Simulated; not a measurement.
**CH3FMgS: rigid scan of one bond angle**

Aim: a rigid scan of one bond angle, for CH3FMgS, run from a script. SMILES: C[S][Mg][F].

Computed with the Python package of the program. Level of theory: PBE+D3(BJ)/6-31G*.

### 1 Starting point

Bond lengths: C1–S2 1.816 Å, S2–Mg3 2.305 Å, Mg3–F4 1.725 Å, C1–H5 1.089 Å, C1–H6 1.087 Å, C1–H7 1.090 Å. Angles: C1–S2–Mg3 96.0°, S2–C1–H5 109.9°, S2–C1–H6 106.1°, S2–C1–H7 110.1°, H5–C1–H6 110.0°, H5–C1–H7 110.6°, H6–C1–H7 110.1°, S2–Mg3–F4 115.2°.

The script holds or builds the structure itself.

### 2 The script

Contents of ch3fmgs_bend.py:

```python
"""Bending curve of CH3FMgS."""

import dft as az
from ase import Atoms


def main() -> None:
    atoms = Atoms(["C", "S", "Mg", "F", "H", "H", "H"], positions=[
        [-0.41893, 0.78946, -0.20794],
        [0.32579, 0.4861, 1.42078],
        [0.97313, -1.68336, 0.98977],
        [0.8101, -2.18727, -0.65202],
        [-1.37084, 0.26611, -0.28303],
        [-0.57967, 1.86262, -0.27075],
        [0.26043, 0.46633, -0.99681],
    ])

    # start the scan from a relaxed geometry
    first = (
        az.Crystal.molecule_from_ase(atoms).calculation()
        .basis(gaussian="6-31G*")
        .functional("pbe", dispersion="d3bj")
        .relax(force_tolerance=0.02, max_steps=80)
    )
    atoms.positions = first.run(threads=1).report["positions_ang"]

    rows = []
    for angle in [85, 95, 105, 115, 125, 140, 160]:
        bent = atoms.copy()
        bent.set_angle(0, 1, 2, angle, indices=[2, 3])
        job = (
            az.Crystal.molecule_from_ase(bent).calculation()
            .basis(gaussian="6-31G*")
            .functional("pbe", dispersion="d3bj")
        )
        rows.append((angle, job.run(threads=1).report["free_energy_ev"]))
    floor = min(e for _, e in rows)
    for angle, e in rows:
        print(f"angle C0-S1-Mg2 = {angle:3d} deg   {1000 * (e - floor):9.1f} meV")


if __name__ == "__main__":
    main()
```

### 3 The calls as engine input

The engine receives this input (first run):

```yaml
crystal:
  periodic: [false, false, false]
  atoms:
    - { symbol: C, position_ang: [-0.41893, 0.78946, -0.20794] }
    - { symbol: S, position_ang: [0.32579, 0.4861, 1.42078] }
    - { symbol: Mg, position_ang: [0.97313, -1.68336, 0.98977] }
    - { symbol: F, position_ang: [0.8101, -2.18727, -0.65202] }
    - { symbol: H, position_ang: [-1.37084, 0.26611, -0.28303] }
    - { symbol: H, position_ang: [-0.57967, 1.86262, -0.27075] }
    - { symbol: H, position_ang: [0.26043, 0.46633, -0.99681] }
basis:
  gaussian:
    orbitals: "6-31G*"
hamiltonian:
  xc: pbe
  dispersion: d3bj
relax:
  f_tol: 0.02
  max_steps: 80
```

### 4 Running it

Run with:

```sh
$ python ch3fmgs_bend.py
```

Output:

```text
angle C0-S1-Mg2 =  85 deg        76.6 meV
angle C0-S1-Mg2 =  95 deg        11.0 meV
angle C0-S1-Mg2 = 105 deg         0.0 meV
angle C0-S1-Mg2 = 115 deg        47.7 meV
angle C0-S1-Mg2 = 125 deg       148.2 meV
angle C0-S1-Mg2 = 140 deg       366.6 meV
angle C0-S1-Mg2 = 160 deg       672.3 meV
```

It took 47 s on 1 thread of Arm Neoverse V2, shared host; peak memory 0.23 GiB.

### 5 The relaxation of run 0, step by step

The steps of the relaxation:

```
step  E - E(step 1) (eV)  largest force component (eV/Å)
   1              0.0000                          1.3278
   2             -0.2509                          0.6207
   3             -0.3699                          0.7195
   4             -0.4276                          0.5168
   5             -0.4835                          0.3601
   6             -0.5209                          0.0667
   7             -0.5403                          0.2043
   8             -0.5513                          0.2152
   9             -0.5557                          0.1089
  10             -0.5569                          0.0146
  11             -0.5572                          0.1316
  12             -0.5580                          0.0233
  13             -0.5582                          0.0017
  14             -0.5583                          0.0315
  15             -0.5583                          0.0103
```

Step 1 is the start.

Before: Bond lengths: C1–S2 1.816 Å, S2–Mg3 2.305 Å, Mg3–F4 1.725 Å, C1–H5 1.089 Å, C1–H6 1.087 Å, C1–H7 1.090 Å. Angles: C1–S2–Mg3 96.0°, S2–C1–H5 109.9°, S2–C1–H6 106.1°, S2–C1–H7 110.1°, H5–C1–H6 110.0°, H5–C1–H7 110.6°, H6–C1–H7 110.1°, S2–Mg3–F4 115.2°.

After: Bond lengths: C1–S2 1.857 Å, S2–Mg3 2.305 Å, Mg3–F4 1.755 Å, C1–H5 1.101 Å, C1–H6 1.101 Å, C1–H7 1.101 Å. Angles: C1–S2–Mg3 101.9°, S2–C1–H5 112.1°, S2–C1–H6 106.5°, S2–C1–H7 112.1°, H5–C1–H6 108.1°, H5–C1–H7 109.7°, H6–C1–H7 108.1°, S2–Mg3–F4 179.6°.

Run 0 is this relaxation; the runs after it count from 1.

### 6 The runs side by side

One row for each of the 7 runs:

| run | energy from run 3 (eV) | SCF cycles | CPU time (s) |
| --- | --- | --- | --- |
| 1 | 0.0766 | 16 | 1.5 |
| 2 | 0.0110 | 16 | 1.5 |
| 3 | 0.0000 | 16 | 1.4 |
| 4 | 0.0477 | 16 | 1.4 |
| 5 | 0.1482 | 16 | 1.4 |
| 6 | 0.3666 | 17 | 1.5 |
| 7 | 0.6723 | 17 | 1.5 |

### 7 Results

```
                    quantity                    value
               runs compared                        7
angle C0-S1-Mg2 (as printed)  160 deg       672.3 meV
```

All 7 runs converged (16 to 17 cycles). Run 0: After 14 moves the largest shift is 1.406 Å, of atom 4 (F). So large a move can change the bonding: the results belong to the relaxed structure. The scan is rigid, and the energies are electronic, in a modest basis. The zero is the lowest point of the grid, which needn't be the minimum.
